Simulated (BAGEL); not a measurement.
**CH5FGeO (SMILES [CH3][GeH]([OH])[F]) at HF/3-21G (density fitting with cc-pvqz-jkfit)**

Aim: the vertical ionisation energy of CH5FGeO at HF/3-21G (density fitting with cc-pvqz-jkfit), from 2 runs. 

The results are computed with BAGEL 1.2.2.

2 further runs of the same task are left out: 1 that didn't finish, 1 set aside as unsound or not needed.

### Step 1. The system as given

CH5FGeO: 9 atoms, total charge 0, spin state singlet. SMILES: `[CH3][GeH]([OH])[F]`. The shape is that of a PBE0-D4/def2-TZVP optimisation. This is one conformer, not always the lowest.

Bond lengths: C1–Ge2 1.923 Å, Ge2–O3 1.766 Å, Ge2–F4 1.745 Å, C1–H5 1.090 Å, C1–H6 1.091 Å, C1–H7 1.090 Å, Ge2–H8 1.538 Å, O3–H9 0.960 Å. Some angles: C1–Ge2–O3 107.0°, C1–Ge2–F4 108.4°, O3–Ge2–F4 106.8°, C1–Ge2–H8 118.4°, O3–Ge2–H8 111.2°, F4–Ge2–H8 104.4°, Ge2–C1–H5 108.9°, Ge2–C1–H6 110.1°, Ge2–C1–H7 110.2°, Ge2–O3–H9 113.6°.

### Step 2. A single-point energy at HF/3-21G (density fitting with cc-pvqz-jkfit)

Contents of input.json:

```json
{ "bagel": [

{
  "title": "molecule",
  "basis": "3-21g",
  "df_basis": "cc-pvqz-jkfit",
  "angstrom": "true",
  "geometry": [
    { "atom": "C", "xyz": [   -0.669000,    0.976900,   -0.584200 ] },
    { "atom": "Ge", "xyz": [    0.088300,   -0.643700,    0.121500 ] },
    { "atom": "O", "xyz": [    1.270000,   -0.170700,    1.345500 ] },
    { "atom": "F", "xyz": [    0.974400,   -1.438600,   -1.153800 ] },
    { "atom": "H", "xyz": [    0.138900,    1.624900,   -0.924600 ] },
    { "atom": "H", "xyz": [   -1.237900,    1.493500,    0.189700 ] },
    { "atom": "H", "xyz": [   -1.327100,    0.751300,   -1.423500 ] },
    { "atom": "H", "xyz": [   -0.865500,   -1.725100,    0.656800 ] },
    { "atom": "H", "xyz": [    1.716500,   -0.914700,    1.755500 ] }
  ]
},
{ "title": "hf" },
{ "title": "print", "file": "orbitals.molden", "orbitals": "true" }

]}
```

On the command line:

```bash
$ BAGEL_NUM_THREADS=1 BAGEL input.json > input.out
```

Log:

```text
* using 1 threads per process

  ===============================================================
  ===============================================================

  *** Geometry ***

  { "atom" : "C", "xyz" : [     -1.264227,      1.846073,     -1.103978 ] },
  { "atom" : "Ge", "xyz" : [      0.166863,     -1.216417,      0.229602 ] },
  { "atom" : "O", "xyz" : [      2.399952,     -0.322576,      2.542627 ] },
  { "atom" : "F", "xyz" : [      1.841349,     -2.718560,     -2.180366 ] },
  { "atom" : "H", "xyz" : [      0.262483,      3.070616,     -1.747241 ] },
  { "atom" : "H", "xyz" : [     -2.339292,      2.822306,      0.358481 ] },
  { "atom" : "H", "xyz" : [     -2.507856,      1.419751,     -2.690025 ] },
  { "atom" : "H", "xyz" : [     -1.635558,     -3.259967,      1.241172 ] },
  { "atom" : "H", "xyz" : [      3.243715,     -1.728532,      3.317414 ] },

  Number of auxiliary basis functions:      791

  Since a DF basis is specified, we compute 2- and 3-index integrals:
    o Being stored without compression. Storage requirement is 0.022 GB

  Number of basis functions:       59
  Number of electrons      :       60

    * METHOD: MOLECULE                             0.42

  *** RHF ***

  === Nuclear Repulsion ===
   316.9900084177

      * DIIS with orbital gradients will be used.

  === RHF iteration (3-21g) ===
      0      -2279.15265375          0.02699157           0.08
      1      -2279.29723601          0.01537976           0.07
      2      -2279.35389853          0.00125898           0.08
      3      -2279.35469344          0.00041025           0.07
      4      -2279.35476044          0.00009967           0.08
      5      -2279.35476801          0.00003119           0.08
      6      -2279.35476843          0.00001553           0.07
      7      -2279.35476854          0.00000206           0.07
      8      -2279.35476854          0.00000073           0.07
      9      -2279.35476854          0.00000026           0.07
     10      -2279.35476854          0.00000007           0.07
     11      -2279.35476854          0.00000003           0.07
     12      -2279.35476854          0.00000001           0.07
    * SCF iteration converged.

    * Permanent dipole moment:
           (    0.694598,     0.082238,    -0.457166) a.u.

    * METHOD: HF                                   1.14

    * METHOD: PRINT                                0.00

  ===============================================================
```

Wall time 1.9 s (1 thread of Intel Xeon 6975P-C (Granite Rapids), shared host); peak memory 0.14 GiB.

### Step 3. The doublet cation

input.json, as its differences from that of step 2:

```diff
@@ -19,3 +19,3 @@
 },
-{ "title": "hf" },
+{ "title": "uhf", "charge": 1, "nopen": 1 },
 { "title": "print", "file": "orbitals.molden", "orbitals": "true" }
```

On the command line:

```bash
$ BAGEL_NUM_THREADS=1 BAGEL input.json > input.out
```

Log:

```text
* using 1 threads per process

  ===============================================================
  ===============================================================

  *** Geometry ***

  { "atom" : "C", "xyz" : [     -1.264227,      1.846073,     -1.103978 ] },
  { "atom" : "Ge", "xyz" : [      0.166863,     -1.216417,      0.229602 ] },
  { "atom" : "O", "xyz" : [      2.399952,     -0.322576,      2.542627 ] },
  { "atom" : "F", "xyz" : [      1.841349,     -2.718560,     -2.180366 ] },
  { "atom" : "H", "xyz" : [      0.262483,      3.070616,     -1.747241 ] },
  { "atom" : "H", "xyz" : [     -2.339292,      2.822306,      0.358481 ] },
  { "atom" : "H", "xyz" : [     -2.507856,      1.419751,     -2.690025 ] },
  { "atom" : "H", "xyz" : [     -1.635558,     -3.259967,      1.241172 ] },
  { "atom" : "H", "xyz" : [      3.243715,     -1.728532,      3.317414 ] },

  Number of auxiliary basis functions:      791

  Since a DF basis is specified, we compute 2- and 3-index integrals:
    o Being stored without compression. Storage requirement is 0.022 GB

  Number of basis functions:       59
  Number of electrons      :       60

    * METHOD: MOLECULE                             0.51

  *** Open-shell HF ***

  === Nuclear Repulsion ===
   316.9900084177

      * DIIS with orbital gradients will be used.

  === UHF iteration (3-21g) ===
      0      -2278.70013822          0.05307079           0.16
      1      -2278.84429236          0.03805239           0.16
      2      -2278.89501082          0.02664198           0.15
      3      -2278.93592707          0.00143170           0.15
      4      -2278.93682067          0.00100711           0.15
      5      -2278.93722374          0.00058836           0.15
      6      -2278.93762315          0.00048691           0.15
      7      -2278.93801663          0.00035501           0.15
      8      -2278.93828660          0.00026069           0.17
      9      -2278.93838463          0.00026120           0.15
[... 17 lines of this table left out ...]
     27      -2278.93859971          0.00000003           0.15
     28      -2278.93859971          0.00000001           0.15
     29      -2278.93859971          0.00000001           0.15
     30      -2278.93859971          0.00000001           0.15
    * SCF iteration converged.

    * S^2 (UHF) is 0.7823

    * Permanent dipole moment:
           (    1.824975,    -0.817623,    -0.166595) a.u.

    * METHOD: UHF                                  4.86

    * METHOD: PRINT                                0.00

  ===============================================================
```

Wall time 5.7 s (1 thread of Intel Xeon 6975P-C (Granite Rapids), shared host); peak memory 0.14 GiB.

### Step 4. What came out

At HF/3-21G (density fitting with cc-pvqz-jkfit):

```
                                          quantity           value
                     singlet CH5FGeO: total energy  -2279.35477 Eh
                    singlet CH5FGeO: dipole moment          2.12 D
                      singlet CH5FGeO: HOMO energy       -12.30 eV
                      singlet CH5FGeO: LUMO energy         5.12 eV
                    singlet CH5FGeO: HOMO–LUMO gap        17.42 eV
                      doublet cation: total energy  -2278.93860 Eh
                              doublet cation: ⟨S²⟩           0.782
vertical ionisation energy (to the doublet cation)       11.325 eV
```

The vertical ionisation energy comes to 11.32 eV (261 kcal/mol). The negative HOMO energy of the first species, 12.30 eV, lies 0.98 eV above that difference.
